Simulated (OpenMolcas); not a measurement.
# A workflow on Cl

Aim: a series of 9 runs (ROHF/cc-pVTZ, CASSCF(7,4)/cc-pVTZ, CASPT2(7,4)/cc-pVTZ, CASPT2[IPEA 0](7,4)/cc-pVTZ, SC-NEVPT2(7,4)/cc-pVTZ, PC-NEVPT2(7,4)/cc-pVTZ, MC-PDFT[tPBE](7,4)/cc-pVTZ, MC-PDFT[ftPBE](7,4)/cc-pVTZ, and more) of Cl. 

The results are computed with OpenMolcas 26.06.

52 further runs of the same task are left out: 52 set aside as unsound or not needed.

## (1) The energy at ROHF/cc-pVTZ (run 1)

The input, step1.input:

```
&GATEWAY
  BASLIB
  $CurrDir
  COORD
  1
  angstrom
  Cl       0.000000       0.000000       0.000000
  BASIS
  cc-pVTZ
  GROUP
  NoSym

&SEWARD

&SCF
  UHF
  SPIN
  2
  PRORBITALS
  1 2

&RASSCF
  FILEORB
  $Project.UnaOrb
  SPIN
  2
  NACTEL
  1 0 0
  INACTIVE
  8
  RAS2
  1
  OUTORBITALS
  Canonical
  ORBLISTING
  Nothing
```

The basis set cc-pVTZ is read from a file made from the Basis Set Exchange's data (not shown).

Command:

```sh
export MOLCAS_MEM=1860
pymolcas step1.input > step1.log
```

Standard output:

```text
--- Start Module: gateway ---
[...]
--- Stop Module: gateway /rc=_RC_ALL_IS_WELL_ ---
[...]
      Basis functions           34
[...]
--- Start Module: scf ---
[...]
       Convergence after   8 Iterations
[...]
::    Total SCF energy                               -459.4854339164
[...]
      Total spin, S                                     0.5046389669
[...]
--- Stop Module: scf /rc=_RC_ALL_IS_WELL_ ---
[...]
--- Start Module: rasscf ---
[...]
      Number of active orbitals                  1
[...]
      Spin quantum number                      0.5
[...]
      Active orbitals                            1
[...]
      Number of CSFs                             1
[...]
      Number of root(s) required                 1
[...]
      Convergence after  7 iterations
[...]
      printout of CI-coefficients larger than  0.05 for root  1
      energy=    -459.479837
      conf/sym  1     Coeff  Weight
             1  u   1.00000 1.00000
      Natural orbitals and occupation numbers for root  1
      sym 1:   1.000000
      ************************************************************************************************************************
      *                                                    Final results                                                     *
[...]
::    RASSCF root number  1 Total energy:   -459.47983658
[...]
      Total electronic charge=   17.000000
      Total            charge=   -0.000000
[...]
      Dipole Moment (debye):
      Origin of the operator (angstrom)=    0.0000    0.0000    0.0000
                   X= -1.0207E-14               Y= -4.4158E-15               Z=  1.3526E-14           Total=  1.7511E-14
      Quadrupole Moment (debye*angstrom):
[...]
--- Stop Module: rasscf /rc=_RC_ALL_IS_WELL_ ---
[...]
```

Run time: 6.9 s. Hardware: 1 thread of AMD EPYC (Zen 3), shared host; peak memory 0.37 GiB.

## (2) The Cl atom: a single-point energy at CASSCF(7,4)/cc-pVTZ (run 2)

The input, step2.input:

```
&GATEWAY
 BASLIB = $CurrDir
 COORD
 1
 angstrom
 Cl       0.000000       0.000000       0.000000
 BASIS = cc-pVTZ
 GROUP = NoSym

&SEWARD

&RASSCF
 FILEORB = $CurrDir/step1.RasOrb
 SPIN = 2
 NACTEL = 7 0 0
 INACTIVE = 5
 RAS2 = 4
 ORBLISTING = Nothing
```

The basis set cc-pVTZ is read from a file made from the Basis Set Exchange's data (not shown).

Run the same way, it converges to -459.47984 Eh (log not shown).

Runs 3 to 8 aren't shown in full; the table further down has their settings and results.

## (3) The Cl atom: the energy at MRCI(7,4)/cc-pVTZ (run 9)

The input, step9.input:

```
&GATEWAY
 BASLIB=$CurrDir
 COORD
 1
 angstrom
 Cl       0.000000       0.000000       0.000000
 BASIS=cc-pVTZ
 GROUP=NoSym

&SEWARD

&RASSCF
 FILEORB=$CurrDir/step2.RasOrb
 SPIN=2
 NACTEL=7 0 0
 INACTIVE=5
 RAS2=4
 ORBLISTING=Nothing

&MOTRA
 LUMORB
 FROZEN=5

&GUGA
 ELECTRONS=7
 SPIN=2
 INACTIVE=0
 ACTIVE=4
 CIALL=1

&MRCI
 SDCI
```

The basis set cc-pVTZ is read from a file made from the Basis Set Exchange's data (not shown).

Command:

```sh
export MOLCAS_MEM=1860
pymolcas step9.input > step9.log
```

Standard output, shortened:

```text
--- Start Module: gateway ---
[...]
--- Stop Module: gateway /rc=_RC_ALL_IS_WELL_ ---
[...]
      Basis functions           34
[...]
      Number of active orbitals                  4
[...]
      Spin quantum number                      0.5
[...]
      Active orbitals                            4
[...]
      Number of CSFs                             4
[...]
      Number of root(s) required                 1
[...]
 ###    WARNING: Problems in orbital optimization.                           ###
 ###############################################################################
  Warning: In symmetry  1, orbital p=   6 has diagonal density matrix element D(p,p) close to two. (2 - D(p,p))=  0.000000E+00
[...]
      Convergence after  4 iterations
[...]
      printout of CI-coefficients larger than  0.05 for root  1
      energy=    -459.479837
      conf/sym  1111     Coeff  Weight
             1  222u   1.00000 1.00000
      Natural orbitals and occupation numbers for root  1
      sym 1:   2.000000   2.000000   2.000000   1.000000
      ************************************************************************************************************************
      *                                                    Final results                                                     *
[...]
::    RASSCF root number  1 Total energy:   -459.47983658
[...]
      Dipole Moment (debye):
      Origin of the operator (angstrom)=    0.0000    0.0000    0.0000
                   X=  2.5883E-15               Y= -7.5374E-16               Z= -2.3768E-15           Total=  3.5940E-15
      Quadrupole Moment (debye*angstrom):
[...]
      *** WARNING: Default frozen orbitals is overwritten by user input.
      *** Default values:   5
[...]
--- Start Module: guga ---
[...]
--- Stop Module: guga /rc=_RC_ALL_IS_WELL_ ---
--- Start Module: mrci ---
[...]
       (But an ACPF correction will be computed)
       USE THE DEFAULT ACPF G-VALUE GFAC=  0.28571428571428570
[...]
                      CI ENERGY:  -459.66012247
[...]
                ACPF CORRECTION:    -0.00887510
[...]
      Total electronic charge=   17.000000
      Total            charge=    0.000000
[...]
     ACPF CORRECTION:     -0.00887510
[...]
  CI State   1     Total energy:   -459.66012247     QDav:     -0.01267472     QACPF:     -0.00887510
[...]
--- Stop Module: mrci /rc=_RC_ALL_IS_WELL_ ---
[...]
```

Run time: 5.7 s. Hardware: 1 thread of AMD EPYC (Zen 3), shared host; peak memory 0.37 GiB.

## (4) Overview of the runs

```
run                        level   active rule  inactive  energy (Eh)  dipole moment (D) of the reference  wall time
  1                 ROHF/cc-pVTZ             –         –  -459.479837                                0.00      6.9 s
  2          CASSCF(7,4)/cc-pVTZ  full valence         5  -459.479837                                0.00      5.4 s
  3          CASPT2(7,4)/cc-pVTZ  full valence         5  -459.645561                                0.00        6 s
  4  CASPT2[IPEA 0](7,4)/cc-pVTZ  full valence         5  -459.650282                                0.00      5.1 s
  5       SC-NEVPT2(7,4)/cc-pVTZ  full valence         5  -459.625038                                0.00      5.7 s
  6       PC-NEVPT2(7,4)/cc-pVTZ  full valence         5  -459.625776                                0.00      5.4 s
  7   MC-PDFT[tPBE](7,4)/cc-pVTZ  full valence         5  -459.953804                                0.00        6 s
  8  MC-PDFT[ftPBE](7,4)/cc-pVTZ  full valence         5  -460.043559                                0.00      6.3 s
  9            MRCI(7,4)/cc-pVTZ  full valence         5  -459.660122                                0.00      5.7 s
```

## (5) What came out

| quantity | value |
| --- | --- |
| Cl atom, run 9: total energy | -459.66012 Eh |
| Cl atom, run 9: dipole moment (CASSCF density) | 0.00 D |

In words: Below the ROHF energy at the same shape and in the same basis (cc-pVTZ): CASSCF(7,4) +0.0 mEh; CASPT2(7,4) -165.7 mEh; CASPT2[IPEA 0](7,4) -170.4 mEh; SC-NEVPT2(7,4) -145.2 mEh; PC-NEVPT2(7,4) -145.9 mEh; MRCI(7,4) -180.3 mEh. Active-space methods hold only the correlation inside their space unless a perturbation or CI step follows. All runs together took 53 s, the longest 6.9 s.
